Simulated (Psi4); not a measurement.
# C2H6AlClO (SMILES C[CH2][Al]([OH])[Cl]): MP2/def2-TZVP (density fitting, density fitting for correlation, sweep point 4)

We compute a single-point energy of C2H6AlClO. 

Program for the calculation: Psi4 1.11.

5 further runs of the same task are left out: 5 set aside as unsound or not needed.

## 1. Starting point

C2H6AlClO: 11 atoms, total charge 0, spin state singlet. As SMILES, `C[CH2][Al]([OH])[Cl]`. The shape is that of a PBE0-D4/def2-TZVP optimisation. This is one conformer, not always the lowest.

Bond lengths: C1–C2 1.528 Å, C2–Al3 1.941 Å, Al3–O4 1.690 Å, Al3–Cl5 2.107 Å, C1–H6 1.093 Å, C1–H7 1.093 Å, C1–H8 1.094 Å, C2–H9 1.097 Å, C2–H10 1.097 Å, O4–H11 0.956 Å. Some angles: C1–C2–Al3 116.1°, C2–Al3–O4 120.3°, C2–Al3–Cl5 121.5°, O4–Al3–Cl5 118.2°, C1–C2–H9 110.6°, C1–C2–H10 110.6°, Al3–C2–H9 107.1°, Al3–C2–H10 107.1°, C2–C1–H6 111.7°, C2–C1–H7 111.7°.

## 2. The energy at MP2/def2-TZVP (density fitting, density fitting for correlation, sweep point 4)

input.inp

```
memory 1600 mb

molecule mol {
  0 1
  C     -0.715800    -0.198300    -1.511900
  C     -0.078900    -0.757500    -0.240900
  Al     0.497300     0.549600     1.073200
  O      1.222600     0.046400     2.513800
  Cl     0.243300     2.616300     0.754300
  H     -0.030700     0.459000    -2.052600
  H     -1.608200     0.392300    -1.291500
  H     -1.013100    -0.996400    -2.198100
  H      0.794100    -1.375300    -0.485300
  H     -0.768200    -1.442900     0.267700
  H      1.523100     0.649800     3.191600
  units angstrom
  symmetry c1
}

set {
  basis                   def2-TZVP
  scf_type                df
  num_frozen_docc         13
  scf_initial_accelerator ediis
}

e, wfn = energy('mp2', return_wfn=True)
```

Run with:

```
$ psi4 -n 1 input.inp input.out
```

input.out:

```text
Psi4 1.11 release

   => Loading Basis Set <=

    Name: DEF2-TZVP
    Role: ORBITAL
    Keyword: BASIS

         ---------------------------------------------------------
                                   SCF
                              RHF Reference
                        1 Threads,   1525 MiB Core
         ---------------------------------------------------------

  ==> Geometry <==

    Molecular point group: c1
    Full point group: C1

    Geometry (in Angstrom), charge = 0, multiplicity = 1:

       Center              X                  Y                   Z               Mass
    ------------   -----------------  -----------------  -----------------  -----------------
         C           -1.001312996087    -1.061871399534    -2.177871019577    12.000000000000
         C           -0.364412996087    -1.621071399534    -0.906871019577    12.000000000000
         AL           0.211787003913    -0.313971399534     0.407228980423    26.981538530000
         O            0.937087003913    -0.817171399534     1.847828980423    15.994914619570
         CL          -0.042212996087     1.752728600466     0.088328980423    34.968852682000
         H           -0.316212996087    -0.404571399534    -2.718571019577     1.007825032230
         H           -1.893712996087    -0.471271399534    -1.957471019577     1.007825032230
         H           -1.298612996087    -1.859971399534    -2.864071019577     1.007825032230
         H            0.508587003913    -2.238871399534    -1.151271019577     1.007825032230
         H           -1.053712996087    -2.306471399534    -0.398271019577     1.007825032230
         H            1.237587003913    -0.213771399534     2.525628980423     1.007825032230

  Running in c1 symmetry.

  Rotational constants: A =      0.10998  B =      0.07632  C =      0.04580 [cm^-1]
  Rotational constants: A =   3297.21698  B =   2287.92497  C =   1373.19597 [MHz]
  Nuclear repulsion =  265.325622577204285

  Charge       = 0
  Multiplicity = 1
  Electrons    = 56
  Nalpha       = 28
  Nbeta        = 28

  ==> Algorithm <==

  SCF Algorithm Type is DF.
  DIIS enabled.
  MOM disabled.
  Fractional occupation disabled.
  Guess Type is SAD.
  Energy threshold   = 1.00e-08
  Density threshold  = 1.00e-08
  Integral threshold = 1.00e-12

  ==> Primary Basis <==

  Basis Set: DEF2-TZVP
    Blend: DEF2-TZVP
    Number of shells: 83
    Number of basis functions: 203
    Number of Cartesian functions: 228
    Spherical Harmonics?: true
    Max angular momentum: 3

   => Loading Basis Set <=

    Name: (DEF2-TZVP AUX)
    Role: JKFIT
    Keyword: DF_BASIS_SCF

  ==> Integral Setup <==

  DFHelper Memory: AOs need 0.179 GiB; user supplied 1.118 GiB.
  SCF_SUBTYPE=INCORE selected. In-core MEM_DF algorithm will be used.
  Using in-core AOs.

  ==> MemDFJK: Density-Fitted J/K Matrices <==

    J tasked:                   Yes
    K tasked:                   Yes
    wK tasked:                   No
    Memory [MiB]:              1144
    Algorithm:                 Core
    Schwarz Cutoff:           1E-12
    Mask sparsity (%):       7.4935
    Fitting Condition:        1E-10

   => Auxiliary Basis Set <=

  Basis Set: (DEF2-TZVP AUX)
    Blend: DEF2-UNIVERSAL-JKFIT
    Number of shells: 187
    Number of basis functions: 591
    Number of Cartesian functions: 701
    Spherical Harmonics?: true
    Max angular momentum: 4

  Minimum eigenvalue in the overlap matrix is 4.3718054003E-04.
  Reciprocal condition number of the overlap matrix is 5.2598220977E-05.
    Using symmetric orthogonalization.

  ==> Pre-Iterations <==

  SCF Guess: Superposition of Atomic Densities via on-the-fly atomic UHF (no occupation information).

   -------------------------
    Irrep   Nso     Nmo
   -------------------------
     A        203     203
   -------------------------
    Total     203     203
   -------------------------

  ==> Iterations <==

                           Total Energy        Delta E     RMS |[F,P]|

   @DF-RHF iter SAD:  -854.61225674448451   -8.54612e+02   0.00000e+00
   @DF-RHF iter   1:  -855.51442190550688   -9.02165e-01   3.47194e-03 EDIIS/DIIS
   @DF-RHF iter   2:  -855.66978002709379   -1.55358e-01   2.09118e-03 EDIIS/DIIS
   @DF-RHF iter   3:  -855.73566403563791   -6.58840e-02   2.75261e-04 EDIIS/DIIS
   @DF-RHF iter   4:  -855.73771371585701   -2.04968e-03   1.04238e-04 EDIIS/DIIS
   @DF-RHF iter   5:  -855.73803695794368   -3.23242e-04   2.21750e-05 DIIS
   @DF-RHF iter   6:  -855.73805572233789   -1.87644e-05   5.81383e-06 DIIS
   @DF-RHF iter   7:  -855.73805726203796   -1.53970e-06   1.38151e-06 DIIS
   @DF-RHF iter   8:  -855.73805736235772   -1.00320e-07   3.77402e-07 DIIS
   @DF-RHF iter   9:  -855.73805737055943   -8.20171e-09   1.13186e-07 DIIS
   @DF-RHF iter  10:  -855.73805737129442   -7.34985e-10   3.21448e-08 DIIS
   @DF-RHF iter  11:  -855.73805737135422   -5.97993e-11   7.65203e-09 DIIS
  Energy and wave function converged.

  ==> Post-Iterations <==

    Orbital Energies [Eh]
    ---------------------

    Doubly Occupied:

       1A   -104.811144     2A    -58.485814     3A    -20.542659
       4A    -11.218965     5A    -11.208270     6A    -10.541004
       7A     -8.007547     8A     -8.006908     9A     -8.006837
      10A     -4.901038    11A     -3.217198    12A     -3.215858
      13A     -3.214094    14A     -1.311020    15A     -1.071737
      16A     -1.015252    17A     -0.835956    18A     -0.688814
      19A     -0.602202    20A     -0.587858    21A     -0.556301
      22A     -0.515613    23A     -0.509715    24A     -0.509187
      25A     -0.490094    26A     -0.463108    27A     -0.459835
      28A     -0.410641

    Virtual:

      29A      0.090888    30A      0.093058    31A      0.135127
      32A      0.153946    33A      0.182081    34A      0.197779
      35A      0.215953    36A      0.234983    37A      0.236467
      38A      0.259971    39A      0.278779    40A      0.307780
      41A      0.314121    42A      0.324574    43A      0.326116
      44A      0.329142    45A      0.349033    46A      0.356340
      47A      0.377388    48A      0.386954    49A      0.433209
      50A      0.463786    51A      0.491821    52A      0.503222
      53A      0.531521    54A      0.549771    55A      0.560625
      56A      0.583969    57A      0.602863    58A      0.609517
      59A      0.629968    60A      0.634988    61A      0.638068
      62A      0.648861    63A      0.686524    64A      0.707878
      65A      0.718261    66A      0.726254    67A      0.763557
      68A      0.767732    69A      0.792995    70A      0.824439
      71A      0.837208    72A      0.859621    73A      0.871218
      74A      0.901118    75A      0.919214    76A      0.957491
      77A      0.957683    78A      0.980202    79A      0.986267
      80A      0.998512    81A      1.044770    82A      1.076160
      83A      1.132965    84A      1.139677    85A      1.146422
      86A      1.167687    87A      1.205150    88A      1.211435
      89A      1.239205    90A      1.295506    91A      1.345291
      92A      1.350230    93A      1.368753    94A      1.383043
      95A      1.463513    96A      1.512630    97A      1.606498
      98A      1.658158    99A      1.759822   100A      1.810391
     101A      1.830568   102A      1.830838   103A      1.855337
     104A      1.882107   105A      1.903686   106A      1.995212
     107A      2.043866   108A      2.047151   109A      2.110944
     110A      2.141297   111A      2.144066   112A      2.168139
     113A      2.174107   114A      2.183909   115A      2.214830
     116A      2.228043   117A      2.276197   118A      2.297633
     119A      2.309652   120A      2.326776   121A      2.383446
     122A      2.388473   123A      2.422534   124A      2.423457
     125A      2.440870   126A      2.444210   127A      2.479249
     128A      2.540686   129A      2.561767   130A      2.567580
     131A      2.583776   132A      2.594600   133A      2.622957
     134A      2.627890   135A      2.644682   136A      2.683287
     137A      2.705190   138A      2.742283   139A      2.761791
     140A      2.796384   141A      2.809143   142A      2.847424
     143A      2.874316   144A      2.899616   145A      2.925426
     146A      2.952901   147A      2.967974   148A      3.044485
     149A      3.102103   150A      3.137694   151A      3.195941
     152A      3.233118   153A      3.269186   154A      3.308716
     155A      3.406334   156A      3.417658   157A      3.473267
     158A      3.504567   159A      3.519690   160A      3.581706
     161A      3.592558   162A      3.682558   163A      3.690161
     164A      3.752351   165A      3.761130   166A      3.865344
     167A      3.880071   168A      3.961507   169A      4.103174
     170A      4.142009   171A      4.220901   172A      4.256334
     173A      4.301389   174A      4.371692   175A      4.575068
     176A      4.710719   177A      4.778626   178A      4.833854
     179A      4.897994   180A      5.160113   181A      5.588347
     182A      5.608822   183A      5.623704   184A      5.652439
     185A      5.891223   186A      5.940671   187A      6.775212
     188A      6.910345   189A      7.065920   190A      7.084462
     191A      7.276874   192A      7.573876   193A      8.531794
     194A      9.926884   195A     10.262516   196A     10.478444
     197A     11.518451   198A     11.595644   199A     11.811254
     200A     23.386751   201A     23.438106   202A     25.714836
     203A     45.044179

    Final Occupation by Irrep:
              A
    DOCC [    28 ]
    NA   [    28 ]
    NB   [    28 ]

  @DF-RHF Final Energy:  -855.73805737135422

   => Energetics <=

    Nuclear Repulsion Energy =            265.3256225772042853
    One-Electron Energy =               -1711.3180203017182066
    Two-Electron Energy =                 590.2543403531597050
    Total Energy =                       -855.7380573713542162

Computation Completed

Properties will be evaluated at   0.000000,   0.000000,   0.000000 [a0]

Properties computed using the SCF density matrix

 Multipole Moments:

 ------------------------------------------------------------------------------------
     Multipole            Electronic (a.u.)      Nuclear  (a.u.)        Total (a.u.)
 ------------------------------------------------------------------------------------

 L = 1.  Multiply by 2.5417464519 to convert [e a0] to [Debye]
 Dipole X            :          2.8307139           -2.7932567            0.0374572
 Dipole Y            :          8.0829365           -8.3435157           -0.2605792
 Dipole Z            :          6.6568355           -6.6032267            0.0536087
 Magnitude           :                                                    0.2686605

 ------------------------------------------------------------------------------------

	total time  =          3 seconds =       0.05 minutes

  //>>>>>>>>>>>>>>>>>>>>>>>>>>>>>>>>>>>//
  //               DFMP2               //
  //<<<<<<<<<<<<<<<<<<<<<<<<<<<<<<<<<<<//

   => Loading Basis Set <=

    Name: (DEF2-TZVP AUX)
    Role: RIFIT
    Keyword: DF_BASIS_MP2

	 --------------------------------------------------------
	                          DF-MP2
	      2nd-Order Density-Fitted Moller-Plesset Theory
	              RMP2 Wavefunction,   1 Threads

	 --------------------------------------------------------

   => Auxiliary Basis Set <=

  Basis Set: (DEF2-TZVP AUX)
    Blend: DEF2-TZVP-RI
    Number of shells: 166
    Number of basis functions: 544
    Number of Cartesian functions: 673
    Spherical Harmonics?: true
    Max angular momentum: 4

	 --------------------------------------------------------
	                 NBF =   203, NAUX =   544
	 --------------------------------------------------------
	   CLASS    FOCC     OCC    AOCC    AVIR     VIR    FVIR
	   PAIRS      13      28      15     175     175       0
	 --------------------------------------------------------

	-----------------------------------------------------------
	 ==================> DF-MP2 Energies <====================
	-----------------------------------------------------------
	 Reference Energy          =    -855.7380573713542162 [Eh]
	 Singles Energy            =      -0.0000000000000000 [Eh]
	 Same-Spin Energy          =      -0.2009184791122513 [Eh]
	 Opposite-Spin Energy      =      -0.6355340034369852 [Eh]
	 Correlation Energy        =      -0.8364524825492364 [Eh]
	 Total Energy              =    -856.5745098539034643 [Eh]
	-----------------------------------------------------------
	 ================> DF-SCS-MP2 Energies <==================
	-----------------------------------------------------------
	 SCS Same-Spin Scale       =       0.3333333333333333 [-]
	 SCS Opposite-Spin Scale   =       1.2000000000000000 [-]
	 SCS Same-Spin Energy      =      -0.0669728263707504 [Eh]
	 SCS Opposite-Spin Energy  =      -0.7626408041243822 [Eh]
	 SCS Correlation Energy    =      -0.8296136304951326 [Eh]
	 SCS Total Energy          =    -856.5676710018493623 [Eh]
	-----------------------------------------------------------

	total time  =          1 seconds =       0.02 minutes

    Psi4 run time: 0:00:03.96
```

Wall time 5.1 s (1 thread of Intel Xeon Platinum 8488C (Sapphire Rapids), shared host); peak memory 0.42 GiB.

## 3. What came out

Level: MP2/def2-TZVP (density fitting, density fitting for correlation, sweep point 4), 13 core orbitals frozen.

| quantity | value |
| --- | --- |
| total energy | -856.57451 Eh |
| HOMO energy (Hartree–Fock orbitals) | -11.17 eV |
| LUMO energy (Hartree–Fock orbitals) | 2.47 eV |
| HOMO–LUMO gap (Hartree–Fock orbitals) | 13.65 eV |
| correlation energy (13 core orbitals frozen) | -836.5 mEh |
